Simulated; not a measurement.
# Nb3BiW: one candidate structure, part 2 of 3

Where does Nb3BiW go from the start given, tetragonal perovskite type (P4mm, No. 99)?

DFT PBE, scalar-relativistic, plane waves, PAW. Earlier steps stand in the parts before.

## Step 3: A loose first relaxation

Changes to input.yaml since step 2:

```diff
@@ -24 +24,6 @@
   eigenvalues: true
+relax:
+  adjacent_minimum: "off"
+  f_tol: 0.04
+  max_steps: 70
+  cell: { stress_tol: 0.4 }
```

Launch:

```sh
> dft run input.yaml --threads 1 --pin off --max-ram 2560MiB --backend cpu --events-out ev --progress --plain --runs-dir out
```

The log of the run:

```text
Warning: RAYON_NUM_THREADS=1 ignored (pool sized by the plan → 1); use --threads N
Engine: dft, aarch64-unknown-linux-gnu
Pseudopotentials: kind: paw
Pseudopotential: Nb, paw, valence charge 13, recommended cutoff 420 eV (normal), Nb.paw
Pseudopotential: Bi, paw, valence charge 15, recommended cutoff 420 eV (normal), Bi.paw
Pseudopotential: W, paw, valence charge 14, recommended cutoff 420 eV (normal), W.paw
Functional definition: PBE
  parameter kappa = 0.804
  parameter beta = 0.06672455060314922
  exchange = pbe_x(kappa = kappa, mu = beta*pi^2/3)
  correlation = pbe_c(beta = beta)
Crystal: 5 atoms, lattice volume = 81.107 Å³
Basis set: ecut = 420 eV, 1575 PW (Γ), exchange–correlation on 60×60×60 points (8 copies of the dense FFT grid, shifted against one another)
Bands: 41, of which v1, the nominal top of the filled ones, is band 34 counted from 1 (33 counted from 0)
Symmetry: 8 space group operations
Space group: P4mm (ITA 99), of the structure as read, at distance tolerance 4.3e-5 Å
k-points: 18 of 64 (time reversal used)
Non-local potential: Nb, projectors of the file, l = 0: 3, l = 1: 2, l = 2: 2, l = 3: 1
Non-local potential: Bi, projectors of the file, l = 0: 2, l = 1: 2, l = 2: 2, l = 3: 2
Non-local potential: W, projectors of the file, l = 0: 3, l = 1: 2, l = 2: 2, l = 3: 1
PAW form: soft (Blöchl's): semilocal exchange-correlation on the pseudo side does not see the compensation charge
PAW one-centre angular grid: Nb, 590 points (default); XC on 64 Gauss nodes
PAW one-centre angular grid: Bi, 590 points (default); XC on 64 Gauss nodes
PAW one-centre angular grid: W, 590 points (default); XC on 64 Gauss nodes
Initial density: superposition of atomic densities (neutral atoms: chi_scale 0, normalization atom), corrected by the library's trained network
Initial wavefunctions: pseudopotential atomic-orbital guess
Functional: x = pbe(κ = 0.804, μ = 0.2195149727645171), c = pbe(β = 0.06672455060314922)
SCF iter   1: F=—  HF=-36424.390718 eV  |F-HF|=—  |Δ(HF+E_count)|=         —  Δρ=1.33e-2  dr2=2.89e-1  ethr=1.77e-3  ⟨swp⟩=5.9  Hψ=2711  notcnv=0
preconditioner: auto → Kerker (q_TF=auto, 2.649 Å⁻¹)  [metal: Δε(μ)=0.025 eV  Ē_g=11.341 eV  σ=0.100 eV  W_gap=0.14  n_scr=26 (ndim 8)  ℏωp=24.7 eV  f_vac=0.000  D(μ)=5.33/eV (n_scr^D=56)]
SCF iter   2: F=—  HF=-36424.344146 eV  |F-HF|=—  |Δ(HF+E_count)|=   4.66e-2  Δρ=6.56e-3  dr2=7.39e-2  ethr=4.25e-4  ⟨swp⟩=1.3  Hψ=889  notcnv=0  defer=4
SCF iter   3: F=—  HF=-36424.329086 eV  |F-HF|=—  |Δ(HF+E_count)|=   1.51e-2  Δρ=1.33e-3  dr2=3.05e-3  ethr=1.09e-4  ⟨swp⟩=2.0  Hψ=952  notcnv=0  defer=4
SCF iter   4: F=—  HF=-36424.328398 eV  |F-HF|=—  |Δ(HF+E_count)|=   6.89e-4  Δρ=2.81e-4  dr2=1.10e-4  ethr=4.49e-6  ⟨swp⟩=2.0  Hψ=910  notcnv=0  defer=4
SCF iter   5: F=—  HF=-36424.328378 eV  |F-HF|=—  |Δ(HF+E_count)|=   2.01e-5  Δρ=6.77e-5  dr2=4.24e-6  ethr=1.62e-7  ⟨swp⟩=2.0  Hψ=934  notcnv=0  defer=4
SCF iter   6: F=—  HF=-36424.328408 eV  |F-HF|=—  |Δ(HF+E_count)|=   3.08e-5  Δρ=1.26e-5  dr2=1.00e-7  ethr=6.24e-9  ⟨swp⟩=2.1  Hψ=1123  notcnv=0  defer=16
SCF iter   7: F=-36424.328408 eV  HF=-36424.328408 eV  |F-HF|=1.67e-9  |Δ(HF+E_count)|=   3.18e-9  Δρ=2.31e-6  dr2=4.66e-9  ethr=1.47e-10  ⟨swp⟩=9.2  Hψ=2895  notcnv=0
SCF 1 converged in 7 iterations: F = -36424.328408 eV  dr2 = 4.66e-9
relax step   1: F+E_penalty+E_count = -36424.32840840 eV  Δ(F+E_penalty+E_count) = +0.000e0 eV  max|allowed force component| = 9.668e0 eV/Å  Δτ_max = 0.0000 Å  P = +91.394 GPa  Ω = 81.107 Å³  (7 SCF iters, dr2 threshold 1.00e-7 eV, accepted)
Crystal: 5 atoms, lattice volume = 93.130 Å³
Basis set: ecut = 420 eV, 1831 PW (Γ), exchange–correlation on 60×60×60 points (8 copies of the dense FFT grid, shifted against one another)
Initial density: handed on by an earlier stage of this run
Initial wavefunctions: those handed on with the density
iter 1 solved again at ethr=1.76e-3 eV; its pass at ethr=3.10e-3 eV (dr2=1.20e0 eV) is discarded
SCF iter   1: F=—  HF=-36430.007087 eV  |F-HF|=—  |Δ(HF+E_count)|=         —  Δρ=2.06e-2  dr2=1.22e0  ethr=1.76e-3  ⟨swp⟩=1.0  Hψ=3880  notcnv=0
preconditioner: auto → Kerker (q_TF=auto, 2.589 Å⁻¹)  [metal: Δε(μ)=0.044 eV  Ē_g=5.277 eV  σ=0.100 eV  W_gap=0.23  n_scr=26 (ndim 8)  ℏωp=19.6 eV  f_vac=0.000  D(μ)=7.65/eV (n_scr^D=80)]
SCF iter   2: F=—  HF=-36429.836907 eV  |F-HF|=—  |Δ(HF+E_count)|=   1.70e-1  Δρ=1.12e-2  dr2=3.71e-1  ethr=1.76e-3  ⟨swp⟩=2.0  Hψ=935  notcnv=0
SCF iter   3: F=—  HF=-36429.751848 eV  |F-HF|=—  |Δ(HF+E_count)|=   8.51e-2  Δρ=2.01e-3  dr2=1.11e-2  ethr=5.45e-4  ⟨swp⟩=2.1  Hψ=1136  notcnv=0  defer=13
SCF iter   4: F=—  HF=-36429.749327 eV  |F-HF|=—  |Δ(HF+E_count)|=   2.52e-3  Δρ=5.30e-4  dr2=4.03e-4  ethr=1.63e-5  ⟨swp⟩=2.1  Hψ=977  notcnv=0  defer=13
SCF iter   5: F=—  HF=-36429.749374 eV  |F-HF|=—  |Δ(HF+E_count)|=   4.65e-5  Δρ=1.04e-4  dr2=1.44e-5  ethr=5.92e-7  ⟨swp⟩=2.1  Hψ=966  notcnv=0  defer=13
SCF iter   6: F=—  HF=-36429.749373 eV  |F-HF|=—  |Δ(HF+E_count)|=   1.03e-6  Δρ=2.41e-5  dr2=5.99e-7  ethr=2.12e-8  ⟨swp⟩=2.0  Hψ=934  notcnv=0  defer=13
SCF iter   7: F=-36429.749373 eV  HF=-36429.749373 eV  |F-HF|=2.16e-8  |Δ(HF+E_count)|=   3.05e-8  Δρ=5.70e-6  dr2=4.08e-8  ethr=7.35e-10  ⟨swp⟩=9.2  Hψ=3139  notcnv=0
the search or the solves at the SCF's close seem to have found levels that the self-consistency loop had missed (the run counts 1). By its estimate they hold under 1e-12 electrons; where the run keeps them, the occupations were computed again with them
SCF 2 converged in 7 iterations: F = -36429.749373 eV  dr2 = 4.08e-8
relax step   2: F+E_penalty+E_count = -36429.74937284 eV  Δ(F+E_penalty+E_count) = -5.421e0 eV  max|allowed force component| = 6.344e-1 eV/Å  Δτ_max = 0.0989 Å  P = +42.933 GPa  Ω = 93.130 Å³  energy of the carried Pulay correction = -4.710e-3 eV  (7 SCF iters, dr2 threshold 5.00e-7 eV, accepted)
Crystal: 5 atoms, lattice volume = 105.822 Å³
Basis set: ecut = 420 eV, 2103 PW (Γ), exchange–correlation on 60×60×60 points (8 copies of the dense FFT grid, shifted against one another)
iter 1 solved again at ethr=1.24e-3 eV; its pass at ethr=3.10e-3 eV (dr2=8.41e-1 eV) is discarded
SCF iter   1: F=—  HF=-36432.160092 eV  |F-HF|=—  |Δ(HF+E_count)|=         —  Δρ=1.49e-2  dr2=8.58e-1  ethr=1.24e-3  ⟨swp⟩=1.0  Hψ=3888  notcnv=0
preconditioner: auto → Resta (q_TF=auto, 2.534 Å⁻¹)  ε∞=16.7  [insulator: Δε(μ)=0.113 eV  Ē_g=4.647 eV  σ=0.100 eV  W_gap=0.57  n_scr=26 (ndim 8)  ℏωp=18.4 eV  f_vac=0.000  D(μ)=4.01/eV (n_scr^D=26)  ε∞_Penn≈16.7]
SCF iter   2: F=—  HF=-36432.040535 eV  |F-HF|=—  |Δ(HF+E_count)|=   1.20e-1  Δρ=6.74e-3  dr2=1.84e-1  ethr=1.24e-3  ⟨swp⟩=2.0  Hψ=978  notcnv=0
preconditioner: auto → Kerker (q_TF=auto, 2.534 Å⁻¹)  [metal: Δε(μ)=0.086 eV  Ē_g=4.652 eV  σ=0.100 eV  W_gap=0.44  n_scr=26 (ndim 8)  ℏωp=18.4 eV  f_vac=0.000  D(μ)=3.74/eV (n_scr^D=26)]
SCF iter   3: F=—  HF=-36432.004252 eV  |F-HF|=—  |Δ(HF+E_count)|=   3.63e-2  Δρ=1.51e-3  dr2=6.65e-3  ethr=2.71e-4  ⟨swp⟩=2.0  Hψ=1000  notcnv=0  defer=3
SCF iter   4: F=—  HF=-36432.002529 eV  |F-HF|=—  |Δ(HF+E_count)|=   1.72e-3  Δρ=2.75e-4  dr2=1.37e-4  ethr=9.78e-6  ⟨swp⟩=2.1  Hψ=1018  notcnv=0  defer=4
SCF iter   5: F=—  HF=-36432.002651 eV  |F-HF|=—  |Δ(HF+E_count)|=   1.22e-4  Δρ=6.65e-5  dr2=6.81e-6  ethr=2.01e-7  ⟨swp⟩=2.1  Hψ=963  notcnv=0  defer=4
SCF iter   6: F=-36432.002651 eV  HF=-36432.002651 eV  |F-HF|=1.39e-7  |Δ(HF+E_count)|=   5.13e-7  Δρ=1.48e-5  dr2=3.10e-7  ethr=7.35e-10  ⟨swp⟩=9.6  Hψ=3499  notcnv=0
SCF 3 converged in 6 iterations: F = -36432.002651 eV  dr2 = 3.10e-7
relax step   3: F+E_penalty+E_count = -36432.00265069 eV  Δ(F+E_penalty+E_count) = -2.253e0 eV  max|allowed force component| = 1.002e0 eV/Å  Δτ_max = 0.0330 Å  P = +16.076 GPa  Ω = 105.822 Å³  energy of the carried Pulay correction = -9.031e-3 eV  (6 SCF iters, dr2 threshold 5.00e-7 eV, accepted)
[... from here on, the SCF cycles and remarks between the steps are left out ...]
relax step   4: F+E_penalty+E_count = -36432.65112956 eV  Δ(F+E_penalty+E_count) = -6.485e-1 eV  max|allowed force component| = 5.351e-1 eV/Å  Δτ_max = 0.0876 Å  P = +3.233 GPa  Ω = 114.982 Å³  energy of the carried Pulay correction = -1.181e-2 eV  (7 SCF iters, dr2 threshold 5.00e-7 eV, accepted)
relax step   5: F+E_penalty+E_count = -36432.69557170 eV  Δ(F+E_penalty+E_count) = -4.444e-2 eV  max|allowed force component| = 2.755e-1 eV/Å  Δτ_max = 0.1102 Å  P = -0.284 GPa  Ω = 117.501 Å³  energy of the carried Pulay correction = -1.253e-2 eV  (7 SCF iters, dr2 threshold 5.00e-7 eV, accepted)
relax step   6: F+E_penalty+E_count = -36432.71205689 eV  Δ(F+E_penalty+E_count) = -1.649e-2 eV  max|allowed force component| = 2.605e-1 eV/Å  Δτ_max = 0.0140 Å  P = -0.402 GPa  Ω = 117.470 Å³  energy of the carried Pulay correction = -1.252e-2 eV  (6 SCF iters, dr2 threshold 5.00e-7 eV, accepted)
relax step   7: F+E_penalty+E_count = -36432.96398870 eV  Δ(F+E_penalty+E_count) = -2.519e-1 eV  max|allowed force component| = 5.074e-1 eV/Å  Δτ_max = 0.1685 Å  P = -1.029 GPa  Ω = 116.838 Å³  energy of the carried Pulay correction = -1.234e-2 eV  (8 SCF iters, dr2 threshold 5.00e-7 eV, accepted)
relax step   8: F+E_penalty+E_count = -36433.07420244 eV  Δ(F+E_penalty+E_count) = -1.102e-1 eV  max|allowed force component| = 1.982e0 eV/Å  Δτ_max = 0.1958 Å  P = -0.433 GPa  Ω = 116.133 Å³  energy of the carried Pulay correction = -1.214e-2 eV  (8 SCF iters, dr2 threshold 5.00e-7 eV, accepted)
relax step   9: F+E_penalty+E_count = -36433.18839355 eV  Δ(F+E_penalty+E_count) = -1.142e-1 eV  max|allowed force component| = 1.560e0 eV/Å  Δτ_max = 0.1550 Å  P = -1.050 GPa  Ω = 115.997 Å³  energy of the carried Pulay correction = -1.210e-2 eV  (8 SCF iters, dr2 threshold 5.00e-7 eV, accepted)
relax step  10: F+E_penalty+E_count = -36433.54926496 eV  Δ(F+E_penalty+E_count) = -3.609e-1 eV  max|allowed force component| = 8.037e-1 eV/Å  Δτ_max = 0.0808 Å  P = -1.829 GPa  Ω = 114.342 Å³  energy of the carried Pulay correction = -1.162e-2 eV  (7 SCF iters, dr2 threshold 5.00e-7 eV, accepted)
relax step  11: F+E_penalty+E_count = -36433.63976676 eV  Δ(F+E_penalty+E_count) = -9.050e-2 eV  max|allowed force component| = 1.158e0 eV/Å  Δτ_max = 0.1385 Å  P = -0.573 GPa  Ω = 108.130 Å³  energy of the carried Pulay correction = -9.756e-3 eV  (7 SCF iters, dr2 threshold 5.00e-7 eV, accepted)
relax step  12: F+E_penalty+E_count = -36433.68236857 eV  Δ(F+E_penalty+E_count) = -4.260e-2 eV  max|allowed force component| = 2.516e-1 eV/Å  Δτ_max = 0.0937 Å  P = -4.574 GPa  Ω = 110.087 Å³  energy of the carried Pulay correction = -1.036e-2 eV  (7 SCF iters, dr2 threshold 5.00e-7 eV, accepted)
relax step  13: F+E_penalty+E_count = -36433.75493361 eV  Δ(F+E_penalty+E_count) = -7.257e-2 eV  max|allowed force component| = 4.235e-1 eV/Å  Δτ_max = 0.0247 Å  P = +2.365 GPa  Ω = 105.936 Å³  energy of the carried Pulay correction = -9.067e-3 eV  (6 SCF iters, dr2 threshold 5.00e-7 eV, accepted)
relax step  14: F+E_penalty+E_count = -36433.77458947 eV  Δ(F+E_penalty+E_count) = -1.966e-2 eV  max|allowed force component| = 3.884e-2 eV/Å  Δτ_max = 0.0300 Å  P = -0.023 GPa  Ω = 107.684 Å³  energy of the carried Pulay correction = -9.617e-3 eV  (6 SCF iters, dr2 threshold 5.00e-7 eV, accepted)
relax step  15: F+E_penalty+E_count = -36433.97076379 eV  Δ(F+E_penalty+E_count) = -1.962e-1 eV  max|allowed force component| = 1.204e-1 eV/Å  Δτ_max = 0.0000 Å  P = +2.463 GPa  Ω = 107.684 Å³  stress off target by 6.62e0 GPa  SCF on the basis re-selected at this cell (its energy is not comparable with the rows above)  (6 SCF iters)
relax step  16: F+E_penalty+E_count = -36434.07349196 eV  Δ(F+E_penalty+E_count) = -1.027e-1 eV  max|allowed force component| = 3.009e-1 eV/Å  Δτ_max = 0.0094 Å  P = +1.355 GPa  Ω = 108.094 Å³  energy of the carried Pulay correction = -9.930e-5 eV  (6 SCF iters, dr2 threshold 5.00e-7 eV, accepted)
relax step  17: F+E_penalty+E_count = -36434.15975215 eV  Δ(F+E_penalty+E_count) = -8.626e-2 eV  max|allowed force component| = 2.746e-1 eV/Å  Δτ_max = 0.0461 Å  P = +0.650 GPa  Ω = 108.225 Å³  energy of the carried Pulay correction = -1.422e-4 eV  (6 SCF iters, dr2 threshold 5.00e-7 eV, accepted)
relax step  18: F+E_penalty+E_count = -36434.17618689 eV  Δ(F+E_penalty+E_count) = -1.643e-2 eV  max|allowed force component| = 1.642e-1 eV/Å  Δτ_max = 0.1146 Å  P = +0.667 GPa  Ω = 108.573 Å³  energy of the carried Pulay correction = -2.306e-4 eV  (6 SCF iters, dr2 threshold 5.00e-7 eV, accepted)
relax step  19: F+E_penalty+E_count = -36434.18220916 eV  Δ(F+E_penalty+E_count) = -6.022e-3 eV  max|allowed force component| = 1.158e-1 eV/Å  Δτ_max = 0.0484 Å  P = -0.500 GPa  Ω = 109.244 Å³  energy of the carried Pulay correction = -3.736e-4 eV  (6 SCF iters, dr2 threshold 5.00e-7 eV, accepted)
relax step  20: F+E_penalty+E_count = -36434.18292451 eV  Δ(F+E_penalty+E_count) = -7.153e-4 eV  max|allowed force component| = 1.461e-1 eV/Å  Δτ_max = 0.0117 Å  P = +0.081 GPa  Ω = 108.524 Å³  energy of the carried Pulay correction = -2.165e-4 eV  (6 SCF iters, dr2 threshold 5.00e-7 eV, accepted)
relax step  21: F+E_penalty+E_count = -36434.18451153 eV  Δ(F+E_penalty+E_count) = -1.587e-3 eV  max|allowed force component| = 3.495e-2 eV/Å  Δτ_max = 0.0097 Å  P = +0.009 GPa  Ω = 108.601 Å³  energy of the carried Pulay correction = -2.341e-4 eV  (6 SCF iters, dr2 threshold 5.00e-7 eV, accepted)
Basis set: ecut = 420 eV, 2137 PW (Γ), exchange–correlation on 60×60×90 points (8 copies of the dense FFT grid, shifted against one another)
iter 1 solved again at ethr=2.51e-8 eV; its pass at ethr=3.10e-3 eV (dr2=1.71e-5 eV) is discarded
SCF iter   1: F=—  HF=-36434.184265 eV  |F-HF|=—  |Δ(HF+E_count)|=         —  Δρ=4.61e-4  dr2=6.93e-6  ethr=2.51e-8  ⟨swp⟩=4.3  Hψ=5329  notcnv=0
preconditioner: auto → Kerker (q_TF=auto, 2.524 Å⁻¹)  [metal: Δε(μ)=0.079 eV  Ē_g=4.301 eV  σ=0.100 eV  W_gap=0.42  n_scr=28 (ndim 8)  ℏωp=18.2 eV  f_vac=0.000  D(μ)=4.64/eV (n_scr^D=36)]
SCF iter   2: F=—  HF=-36434.184999 eV  |F-HF|=—  |Δ(HF+E_count)|=   7.35e-4  Δρ=2.35e-4  dr2=1.81e-6  ethr=1.02e-8  ⟨swp⟩=2.0  Hψ=866  notcnv=0
SCF iter   3: F=—  HF=-36434.185250 eV  |F-HF|=—  |Δ(HF+E_count)|=   2.50e-4  Δρ=4.18e-6  dr2=4.53e-9  ethr=2.66e-9  ⟨swp⟩=2.0  Hψ=920  notcnv=0
iter 4 did not close the SCF: its close was put off for the readings that it lacked (scf_convergence_deferred on its scf_iter line)
SCF iter   4: F=-36434.185250 eV  HF=-36434.185250 eV  |F-HF|=6.33e-10  |Δ(HF+E_count)|=   2.25e-8  Δρ=9.21e-7  dr2=9.48e-10  ethr=6.67e-12  ⟨swp⟩=2.2  Hψ=1361  notcnv=0
iter 5 did not close the SCF: its close was put off for the readings that it lacked (scf_convergence_deferred on its scf_iter line)
SCF iter   5: F=-36434.185250 eV  HF=-36434.185250 eV  |F-HF|=7.28e-11  |Δ(HF+E_count)|=  8.80e-10  Δρ=2.90e-7  dr2=2.19e-10  ethr=1.39e-12  ⟨swp⟩=1.8  Hψ=823  notcnv=0
SCF iter   6: F=-36434.185250 eV  HF=-36434.185250 eV  |F-HF|=2.18e-11  |Δ(HF+E_count)|=  7.28e-12  Δρ=1.14e-7  dr2=3.17e-11  ethr=1.00e-12  ⟨swp⟩=2.8  Hψ=1956  notcnv=0
SCF 22 converged in 6 iterations: F = -36434.185250 eV  dr2 = 3.17e-11
relax step  22: F+E_penalty+E_count = -36434.18524984 eV  Δ(F+E_penalty+E_count) = -7.383e-4 eV  max|allowed force component| = 3.487e-2 eV/Å  Δτ_max = 0.0000 Å  P = +0.019 GPa  Ω = 108.601 Å³  stress off target by 3.57e-2 GPa  SCF on the basis re-selected at this cell (its energy is not comparable with the rows above)  (6 SCF iters)
basis re-selected at this cell: Δ(F+E_penalty+E_count) = -7.383e-4 eV, ΔP = +0.010 GPa vs the last step (what re-selecting the basis moved, of the pressure what is left beyond the Pulay correction that the steps carried, after the strain that the cell walked since its last selection, with what the two solves' SCF thresholds leave and, on support functions, any second-order correction that the steps lacked; it is no measure of the basis error at this ecutwfc). The dense FFT grid was sized anew with the basis: this SCF ran on 30×30×45 points, the steps before it on 30×30×40, so part of this shift can come from that change (see relax.cell in the input reference). This SCF's stress stands 3.57e-2 GPa from its target on what of the cell is left free (relax.cell.stress_tol is 4.00e-1 GPa) and its largest allowed force component is 3.49e-2 eV/Å (relax.f_tol is 4.00e-2 eV/Å): within both
SCF converged after 6 iterations
Free energy (F): -36434.185250 eV
Harris-Foulkes:  -36434.185250 eV  (|F-HF|=2.18e-11)
Internal energy: -36434.162045 eV  (E = F + TS)
E sigma→0 (E₀):  -36434.173648 eV
Entropy (-TS):   -0.023205 eV (-4.641 meV/atom)
Fermi energy:    15.331887 eV
--- Per-component energies (eV) ---
  E_band       = -506.569923
  E_kinetic    = 1936.565519
  E_local      = -4836.409483  (includes V_loc(G=0)·N_el)
  E_nonlocal   = 928.127633
  E_hartree    = 1610.011327
  E_xc         = -941.308787
  E_vxc        = -1017.596164  (∫ρ·V_xc dr)
  E_paw        = -28448.840244  (= ΣΔE_a)
  E_vpaw       = -737.279781  (= ΣTr[D̂ρ^β])
  E_aug_tail   = -0.000479  (compensation charges beyond the density's cutoff)
  E_ewald      = -6682.307531
  E_smearing   = -0.023205  (= −TS)
  E_closure    = -0.000000  (closes the sum)
  Σ components = -36434.185250   (vs F -36434.185250, Δ=0.00e0)
--- Forces (eV/Å), atoms counted from 1 ---
  atom   1  Nb     0.00000000    -0.00000000    -0.02503821
  atom   2  Nb    -0.00000000     0.00000000    -0.00331583
  atom   3  Nb     0.00000000    -0.00000000    -0.00331583
  atom   4  Bi     0.00000000    -0.00000000    -0.00319518
  atom   5  W     -0.00000000     0.00000000     0.03486732
  max |Σ_I F_I| component: 2.26e-6 eV/Å
--- Stress (GPa, compression-positive) ---
        0.010329       0.000000      -0.000000
        0.000000       0.010329       0.000000
       -0.000000       0.000000       0.035679
  P = ⅓ Tr σ = 0.0188 GPa (0.188 kbar)
--- Band table (eV; the first three rows and the last of 18) ---
  k-point 0: bands = ["-57.9077", "-39.3570", "-39.0914", "-38.9849", "-22.2994", "-22.2308", "-22.2308", "-15.7193", "-15.7193", "-15.6151", "-15.2836", "-15.2836", "-15.1157", "-15.0117", "-14.8609", "-14.8609", "-7.3441", "-7.3242", "-7.3131", "-7.3057", "-7.3057", "3.8226", "9.9816", "11.6942", "12.3953", "12.5744", "12.8039", "13.2208", "13.2208", "13.8046", "13.8046", "14.0281", "15.1233", "15.4985", "15.4985", "15.9453", "16.4199", "16.9859", "17.1945", "17.1945", "18.5133"]
  k-point 1: bands = ["-57.9077", "-39.3578", "-39.0905", "-38.9849", "-22.2983", "-22.2307", "-22.2307", "-15.7237", "-15.7237", "-15.5979", "-15.2803", "-15.2803", "-15.1158", "-15.0345", "-14.8595", "-14.8595", "-7.3441", "-7.3240", "-7.3129", "-7.3056", "-7.3056", "3.8763", "9.9966", "11.1172", "12.6019", "13.0040", "13.0040", "13.0234", "13.0927", "13.8720", "13.8720", "14.4406", "14.6877", "15.6348", "15.6740", "15.8168", "15.8168", "17.2897", "17.4819", "17.4819", "18.4505"]
  k-point 2: bands = ["-57.9077", "-39.3586", "-39.0897", "-38.9849", "-22.2972", "-22.2306", "-22.2306", "-15.7281", "-15.7281", "-15.5793", "-15.2772", "-15.2772", "-15.1159", "-15.0588", "-14.8581", "-14.8581", "-7.3441", "-7.3238", "-7.3127", "-7.3054", "-7.3054", "3.9323", "9.7942", "11.2837", "12.6308", "12.8517", "12.8517", "13.2722", "13.4207", "13.8736", "13.8736", "14.1009", "14.2437", "15.4746", "15.7166", "16.2440", "16.2440", "17.5219", "17.7542", "17.7542", "18.3037"]
  k-point 17: bands = ["-57.9074", "-39.3265", "-39.0535", "-39.0535", "-22.3224", "-22.2262", "-22.2262", "-15.9071", "-15.6774", "-15.6774", "-15.5347", "-15.0229", "-15.0074", "-15.0074", "-14.8575", "-14.8220", "-7.3489", "-7.3129", "-7.3102", "-7.3102", "-7.2751", "4.6354", "11.6287", "11.6287", "12.2991", "12.5265", "12.5265", "12.6794", "13.4795", "14.4002", "14.4556", "14.4556", "14.5111", "15.1307", "15.7547", "15.7547", "16.5708", "16.5708", "16.6230", "16.7329", "17.5243"]
--- Relaxed structure (20 steps of the walk, 20 accepted, 2 SCFs on fresh bases) ---
  F+E_penalty+E_count = -36434.18524984 eV   max|allowed force component| = 3.487e-2 eV/Å   (the final SCF, on the basis selected at the relaxed cell)
  cell:  # Å, volume = 108.6008 Å³
    - [4.210346165088158, -4.07564732878159e-33, 3.2965336668644664e-16]
    - [-5.034623170847847e-33, 4.210346165088158, -2.3548850521739512e-32]
    - [3.337843612604388e-16, -2.3843948899489696e-32, 6.126288503731832]
  atoms:
    - { symbol: Nb, position: [0.5, 0.5, 1.0768961316681775] }
    - { symbol: Nb, position: [-1.9696979544122558e-17, 0.5, 0.3848749177257825] }
    - { symbol: Nb, position: [0.49999999999999994, -4.8073077495685903e-33, 0.3848749177257825] }
    - { symbol: Bi, position: [-6.523923223502012e-18, -1.1616171142080228e-34, -0.03316286885715583] }
    - { symbol: W, position: [0.49999999999999994, 0.5, 0.6465169017374135] }
```

Run time: 2.8 min. Hardware: 1 thread of Arm Neoverse V1, shared host; peak memory 0.39 GiB.

The steps of the relaxation:

| step | E - E(step 1) (eV/cell) | largest force component (eV/Å) | pressure (GPa) | volume (Å³) |
| --- | --- | --- | --- | --- |
| 1 | 0.0000 | 9.6681 | 91.39 | 81.11 |
| 2 | -5.4210 | 0.6344 | 42.93 | 93.13 |
| 3 | -7.6742 | 1.0022 | 16.08 | 105.82 |
| 4 | -8.3227 | 0.5351 | 3.23 | 114.98 |
| 5 | -8.3672 | 0.2755 | -0.28 | 117.50 |
| 6 | -8.3836 | 0.2605 | -0.40 | 117.47 |
| 7 | -8.6356 | 0.5074 | -1.03 | 116.84 |
| 8 | -8.7458 | 1.9825 | -0.43 | 116.13 |
| 9 | -8.8600 | 1.5602 | -1.05 | 116.00 |
| 10 | -9.2209 | 0.8037 | -1.83 | 114.34 |
| 11 | -9.3114 | 1.1581 | -0.57 | 108.13 |
| 12 | -9.3540 | 0.2516 | -4.57 | 110.09 |
| 13 | -9.4265 | 0.4235 | 2.36 | 105.94 |
| 14 | -9.4462 | 0.0388 | -0.02 | 107.68 |
| 15 | -9.6424 | 0.1204 | 2.46 | 107.68 |
| 16 | -9.7451 | 0.3009 | 1.35 | 108.09 |
| 17 | -9.8313 | 0.2746 | 0.65 | 108.22 |
| 18 | -9.8478 | 0.1642 | 0.67 | 108.57 |
| 19 | -9.8538 | 0.1158 | -0.50 | 109.24 |
| 20 | -9.8545 | 0.1461 | 0.08 | 108.52 |
| 21 | -9.8561 | 0.0350 | 0.01 | 108.60 |
| 22 | -9.8568 | 0.0349 | 0.02 | 108.60 |

Step 1 is the start. Steps 15, 22 each repeat the geometry before them on a plane-wave basis chosen anew, so the energy can jump there without any move.

|  | before | after | change |
| --- | --- | --- | --- |
| a (Å) | 4.311 | 4.210 | -2.3 % |
| b (Å) | 4.311 | 4.210 | -2.3 % |
| c (Å) | 4.365 | 6.126 | +40.4 % |
| volume (Å³/atom) | 16.22 | 21.72 | +33.9 % |
| shortest distance (Å) | 2.008 | 2.637 | +31.3 % |
| space group (0.01 Å) | P4mm | P4mm | same |

The run keeps the 8 symmetry operations of the start, so it could not have lowered the symmetry.

(Part 2 of 3 ends here.)
